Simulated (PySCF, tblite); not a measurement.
# C2H2BF4Ga: geometry, infrared bands and NMR shifts

What infrared bands and NMR shifts should C2H2BF4Ga (`[F][GaH]/[CH]=C(\F)B(F)F`) show?

Programs: tblite 0.8.0 and PySCF 2.14.0, with density-fitted response routines of our own. Each step states its level of theory. These are calculated values for one molecule in the gas phase, unless marked as measured. Atoms are numbered from 0 throughout.

## Step 1: The starting structure

10 atoms, charge 0, multiplicity 1; geometry from: force field or distance geometry start.

Bonds of the start (Å): F0–Ga1 1.98, Ga1–C2 2.01, C2–C3 1.34, C3–F4 1.37, C3–B5 1.58, B5–F6 1.45, B5–F7 1.46, Ga1–H8 1.63, C2–H9 1.10.

## Step 2: Geometry optimisation with GFN2-xTB

The job: settings as JSON, then the geometry in Å.

```
{"job": {"kind": "relax", "xc": "GFN2-xTB", "basis": "xTB"}, "charge": 0, "multiplicity": 1}
F      3.232900    -0.814600    -1.112000
Ga     2.195100    -0.111300     0.416500
C      0.284800    -0.102900    -0.197100
C     -0.715700    -0.146700     0.693800
F     -0.480200    -0.223200     2.045900
B     -2.185100    -0.136500     0.111200
F     -2.342500    -1.044600    -1.012800
F     -2.734200     1.205000    -0.086200
H      2.739400     1.426700     0.382200
H      0.014400    -0.047300    -1.263900
```

The run is started by

```sh
> OMP_NUM_THREADS=1 python probes_run.py task.json out
```

This one command runs all jobs of the session in turn.

Output:

```text
step      E/eV     max force
  0    -726.60204    4.192
  1    -727.28139    2.442
  2    -727.54269    4.720
  3    -727.82257    1.215
  4    -727.90745    0.996
  5    -728.01416    0.894
  6    -728.05468    0.738
  7    -728.12328    0.512
  8    -728.14839    0.573
  9    -728.20752    0.631
 10    -728.23855    0.494
 11    -728.26374    0.394
 12    -728.27688    0.438
 13    -728.29357    0.441
 14    -728.31312    0.576
 15    -728.33492    0.531
 16    -728.35667    0.446
 17    -728.37812    0.481
 18    -728.40039    0.412
 19    -728.42771    0.557
 20    -728.46354    0.575
 21    -728.50187    0.514
 22    -728.52821    0.478
 23    -728.55479    0.497
 24    -728.58882    0.618
 25    -728.61978    0.549
 26    -728.62789    0.842
 27    -728.64819    0.447
 28    -728.65794    0.330
 29    -728.68123    0.285
 30    -728.69669    0.437
 31    -728.71118    0.312
 32    -728.72251    0.211
 33    -728.72919    0.201
 34    -728.73556    0.226
 35    -728.74520    0.359
 36    -728.75612    0.397
 37    -728.76479    0.242
 38    -728.76989    0.292
 39    -728.77335    0.172
 40    -728.77571    0.165
 41    -728.77757    0.081
 42    -728.77831    0.080
 43    -728.77897    0.081
 44    -728.78043    0.149
 45    -728.78347    0.266
 46    -728.78859    0.322
 47    -728.79440    0.285
 48    -728.79924    0.176
 49    -728.80250    0.164
 50    -728.80578    0.225
 51    -728.80946    0.266
 52    -728.81365    0.214
 53    -728.81665    0.147
 54    -728.81973    0.157
 55    -728.82187    0.195
 56    -728.82440    0.189
 57    -728.82701    0.154
 58    -728.82846    0.157
 59    -728.83006    0.131
 60    -728.83198    0.145
 61    -728.83419    0.167
 62    -728.83552    0.135
 63    -728.83659    0.115
 64    -728.83743    0.102
 65    -728.83811    0.071
 66    -728.83858    0.056
 67    -728.83904    0.077
 68    -728.83961    0.091
 69    -728.84023    0.097
 70    -728.84066    0.084
 71    -728.84098    0.056
 72    -728.84121    0.052
 73    -728.84144    0.049
 74    -728.84174    0.068
 75    -728.84224    0.083
 76    -728.84304    0.113
 77    -728.84423    0.131
 78    -728.84558    0.110
 79    -728.84670    0.101
 80    -728.84739    0.089
 81    -728.84786    0.076
 82    -728.84821    0.077
 83    -728.84859    0.078
 84    -728.84895    0.061
 85    -728.84976    0.064
 86    -728.85029    0.067
 87    -728.85085    0.064
 88    -728.85118    0.028
 89    -728.85131    0.015
 90    -728.85137    0.015
 91    -728.85139    0.012
 92    -728.85140    0.011
 93    -728.85143    0.013
 94    -728.85148    0.017
 95    -728.85157    0.025
 96    -728.85171    0.028
 97    -728.85187    0.024
 98    -728.85195    0.014
 99    -728.85197    0.012
100    -728.85198    0.011
101    -728.85199    0.010
102    -728.85201    0.012
103    -728.85206    0.018
104    -728.85214    0.023
105    -728.85224    0.019
106    -728.85230    0.009
```

Step by step: (not every step is listed)

```csv
step,energy from step 0 (eV),largest force (eV/Å)
0,0.0000,4.1920
1,-0.6793,2.4417
2,-0.9407,4.7204
3,-1.2205,1.2152
4,-1.3054,0.9956
5,-1.4121,0.8938
6,-1.4526,0.7378
7,-1.5212,0.5121
8,-1.5463,0.5734
17,-1.7761,0.4806
26,-2.0258,0.8416
35,-2.1432,0.3593
44,-2.1784,0.1492
53,-2.2146,0.1470
62,-2.2335,0.1354
71,-2.2389,0.0556
80,-2.2454,0.0889
89,-2.2493,0.0154
98,-2.2499,0.0144
101,-2.2500,0.0099
102,-2.2500,0.0118
103,-2.2500,0.0176
104,-2.2501,0.0229
105,-2.2502,0.0193
106,-2.2503,0.0087
```

Distances of close pairs at the start and the end, largest changes first:

```csv
bond,before (Å),after (Å),change (Å)
F0–Ga1,1.977,1.742,-0.235
B5–F7,1.463,1.308,-0.155
B5–F6,1.454,1.314,-0.140
Ga1–H8,1.632,1.531,-0.101
C3–F4,1.375,1.407,+0.033
Ga1–C2,2.006,2.033,+0.027
C3–B5,1.581,1.559,-0.022
C2–H9,1.102,1.080,-0.022
```

The next job starts from the end point, and lists it.

## Step 3: Harmonic vibrations with GFN2-xTB

The job: settings as JSON, then the geometry in Å.

```
{"job": {"kind": "ir", "xc": "GFN2-xTB", "basis": "xTB"}, "charge": 0, "multiplicity": 1}
F      3.090719    -1.236180     0.227760
Ga     2.109673     0.195398     0.074301
C      0.324898    -0.054512    -0.866967
C     -0.563704     0.045218     0.120667
F      0.034488     0.334647     1.361040
B     -2.115513    -0.103390     0.110460
F     -2.746326    -0.366495    -1.011742
F     -2.870741     0.027746     1.170390
H      2.769267     1.449176     0.654066
H     -0.023879    -0.286954    -1.862503
```

Output:

```text
mode    cm-1     km/mol
  1      35.0      4.63
  2      56.4      5.88
  3      64.3      0.82
  4      96.5      0.38
  5     149.0      6.45
  6     160.7     16.48
  7     271.4     15.33
  8     326.3     36.02
  9     345.6     65.34
 10     389.7      9.45
 11     462.7     35.91
 12     480.0    119.51
 13     493.9     90.47
 14     576.6     50.37
 15     604.7     55.69
 16     723.0     10.92
 17     796.1     17.63
 18     909.7    109.41
 19    1095.2     11.73
 20    1259.5    503.44
 21    1323.1    444.59
 22    1585.3     83.76
 23    1759.3    301.83
 24    3064.7      1.21
```

Hardware: 1 thread of AMD EPYC 9B45, shared host.

The strongest bands and the atoms that carry them (share of the mass-weighted mode):

```csv
cm⁻¹,km/mol,atoms
346,65.3,"C3 26 %, B5 23 %, C2 20 %, H8 13 %"
480,119.5,"F0 44 %, Ga1 23 %, H8 10 %"
494,90.5,"H8 78 %, F0 10 %"
910,109.4,"C3 45 %, H9 23 %, F4 15 %"
1260,503.4,"B5 66 %, F6 16 %, C3 10 %"
1323,444.6,"B5 73 %, F7 19 %"
1585,83.8,"C3 55 %, C2 42 %"
1759,301.8,H8 97 %
```

## Step 4: Nuclear shieldings: PBE0/pcSseg-1

The job, as its differences from that of step 3:

```diff
@@ -1,2 +1,2 @@
-{"job": {"kind": "ir", "xc": "GFN2-xTB", "basis": "xTB"}, "charge": 0, "multiplicity": 1}
+{"job": {"kind": "nmr", "xc": "PBE0", "basis": "pcSseg-1"}, "charge": 0, "multiplicity": 1}
 F      3.090719    -1.236180     0.227760
```

Level: GIAO PBE0/pcSseg-1 NMR shielding, non-relativistic, gas phase.

Output:

```text
coarse grid: 49104 points
cycle   1  E = -2425.4208730063  dE =  3.445e-01  |g| = 1.337e+00  |ddm| = 3.082e+00
cycle   2  E = -2425.0233986049  dE =  3.975e-01  |g| = 2.101e+00  |ddm| = 1.724e+00
cycle   3  E = -2425.6177465422  dE = -5.943e-01  |g| = 3.076e-01  |ddm| = 1.225e+00
cycle   4  E = -2425.6313366336  dE = -1.359e-02  |g| = 8.108e-02  |ddm| = 2.017e-01
cycle   5  E = -2425.6320573648  dE = -7.207e-04  |g| = 1.609e-02  |ddm| = 3.956e-02
cycle   6  E = -2425.6320988013  dE = -4.144e-05  |g| = 7.883e-03  |ddm| = 1.451e-02
cycle   7  E = -2425.6321098424  dE = -1.104e-05  |g| = 1.659e-03  |ddm| = 5.150e-03
cycle   8  E = -2425.6321103519  dE = -5.095e-07  |g| = 8.155e-04  |ddm| = 1.711e-03
final grid: 104080 points
cycle   9  E = -2425.6320141565  dE =  2.949e-07  |g| = 1.536e-03  |ddm| = 1.810e-03
cycle  10  E = -2425.6320127929  dE =  1.364e-06  |g| = 2.881e-03  |ddm| = 3.114e-03
cycle  11  E = -2425.6320146781  dE = -1.885e-06  |g| = 1.442e-04  |ddm| = 2.061e-03
cycle  12  E = -2425.6320146817  dE = -3.542e-09  |g| = 1.511e-05  |ddm| = 9.156e-05
cycle  13  E = -2425.6320146817  dE = -2.501e-11  |g| = 7.335e-06  |ddm| = 1.246e-05
converged SCF energy = -2425.6320146817

GIAO shielding tensors (ppm)
atom      isotropic    diamagn.    paramagn.     s11        s22        s33       span
  0 F      299.124     475.410    -176.286    146.720    326.364    424.286    277.566
  1 Ga    1434.595    2636.292   -1201.697   1295.110   1323.780   1684.895    389.785
  2 C       28.846     261.599    -232.753   -114.187     56.218    144.506    258.693
  3 C        7.803     255.542    -247.738   -108.388     53.592     78.206    186.594
  4 F      265.325     476.564    -211.240    176.265    261.187    358.522    182.258
  5 B       82.270     193.520    -111.249     77.310     84.031     85.471      8.161
  6 F      256.123     467.081    -210.958     94.715    298.668    374.988    280.273
  7 F      258.324     466.245    -207.922     95.583    296.019    383.370    287.787
  8 H       25.895      26.913      -1.018     19.372     20.819     37.494     18.122
  9 H       23.910      31.749      -7.839     20.129     24.456     27.144      7.016
```

Wall time 16 s (1 thread of AMD EPYC 9B45, shared host); peak memory 0.73 GiB.

Shifts follow as δ = σ(reference) − σ, with reference shieldings (ppm) from runs at the same level and on the same kind of geometry: 1H TMS 31.72, 13C TMS 186.9, 19F CFCl3 170.9, 11B BF3·OEt2 100.1. The references are single molecules in the gas phase, so shifts against H2O, NH3, PH3, H3PO4 or CFCl3 are not on the usual liquid scales and can be off by tens of ppm. Atoms listed in one row are averaged.

```csv
atoms,environment,σ (ppm),δ (ppm)
C3,fully substituted alkene carbon,7.8,179.1
C2,alkene CH,28.8,158.1
H9,hydrogen on an alkene CH,23.91,7.81
H8,"hydrogen on a Ga bonded to C, F",25.89,5.82
"F6, F7",fluorine bonded to B,257.2,-86.3
F4,vinylic fluorine,265.3,-94.4
F0,fluorine bonded to Ga,299.1,-128.2
Ga1,"Ga bonded to C, F, H",1435,–
B5,"boron bonded to C, 2 F",82.3,17.8
```

The run also stored atomic charges by several schemes (e):

```csv
atoms,Mulliken,IAO,Hirshfeld,ESP fit
F0,-0.50,-0.53,-0.31,-0.45
Ga1,1.02,0.95,0.53,1.01
C2,-0.48,-0.40,-0.15,-0.61
C3,0.05,0.09,-0.01,0.03
F4,-0.33,-0.27,-0.07,-0.18
B5,0.75,0.72,0.31,0.77
"F6, F7",-0.27,-0.30,-0.13,-0.29
```

Mayer bond orders: F0–Ga1 0.85, Ga1–C2 0.67, C2–C3 1.79, C3–F4 0.79, C3–B5 0.94, B5–F6 1.13, B5–F7 1.16.

Orbitals, density, ELF and potential are computed afterwards from the orbital file.

Frontier orbitals at PBE0/pcSseg-1, with the share of their density that lies nearest to each atom:

```csv
orbital,energy (eV),lies on
HOMO,-8.82,"C2, C3 about 34 % each; F4 13 %"
LUMO,-2.27,C2 29 %; B5 24 %; C3 19 %
```

ELF in a plane through or near 7 of the atoms.

Ten even steps from '0' (0.00) to '9' (1.00):
```
0000000000000000000000000000
0000000000000000000000000000
0000000000000000000000000000
0000000000000000000000000000
0000000000001232000221000000
0000024410025775002565300000
0000268740048786002788620000
0000267741038674102788731000
0000034122002463882365310000
0000012366111419892521000000
0000001366156782782376310000
0000001122495275223738741000
0000000013786475003878731000
0000000002457999202676310000
0000000000127999400232000000
0000000000004999300000000000
0000000000000463000000000000
0000000000000000000000000000
0000000000000000000000000000
0000000000000000000000000000
```
The map spans 11.3 Å across and 8.9 Å up, centred on the molecule. Atoms in the plane (x, y in Å): Ga1 (-2.1, 0.0), C2 (-0.3, -0.9), C3 (0.6, 0.2), F4 (-0.1, 1.4), B5 (2.1, 0.2), F6 (2.8, -0.9), H9 (0.1, -1.8).

On the surface of density 0.002 e/bohr³ the electrostatic potential runs from -1.48 V near F0 to 2.61 V near Ga1.

## Step 5: Outcome

| quantity | value |
| --- | --- |
| strongest single infrared mode (GFN2-xTB) | 1260 cm⁻¹, 503 km/mol |
| zero-point energy (GFN2-xTB) | 24.3 kcal/mol |
| 13C shifts against TMS (PBE0/pcSseg-1) | 179.1, 158.1 ppm |
| 1H shifts against TMS (PBE0/pcSseg-1) | 7.81, 5.82 ppm |
| 19F shifts against CFCl3 (PBE0/pcSseg-1, means over atoms taken as alike) | -86.3, -94.4, -128.2 ppm |
| 11B shifts against BF3·OEt2 (PBE0/pcSseg-1) | 17.8 ppm |
| shieldings of Ga (PBE0/pcSseg-1) | Ga1 1434.6 ppm |
| surface potential, least and greatest | -1.48 V and 2.61 V |

**Reading.** The optimisation took 106 steps and gained 2.250 eV; among the close pairs (by a distance rule), F0–Ga1 changed most, from 1.977 to 1.742 Å. No mode is imaginary among the 24: a minimum at this level. The strongest single mode, at 1260 cm⁻¹, moves mainly B5. Unscaled tight-binding wavenumbers are off by several per cent, some by more. Its intensities can rank the bands wrongly. The most deshielded hydrogen is H9 (hydrogen on an alkene CH), at 7.81 ppm: attached to an sp2 carbon and in the plane of the double bond. At PBE0/pcSseg-1: The largest span, 390 ppm, is at Ga1, where the paramagnetic term is -1202 ppm. At PBE0/pcSseg-1, counted by nearest atom on the grid, the HOMO lies on C2, C3 about 34 % each; F4 13 %, the LUMO on C2 29 %; B5 24 %. Spin-orbit coupling is left out, which matters for shieldings and couplings at and beside the heavy atoms.
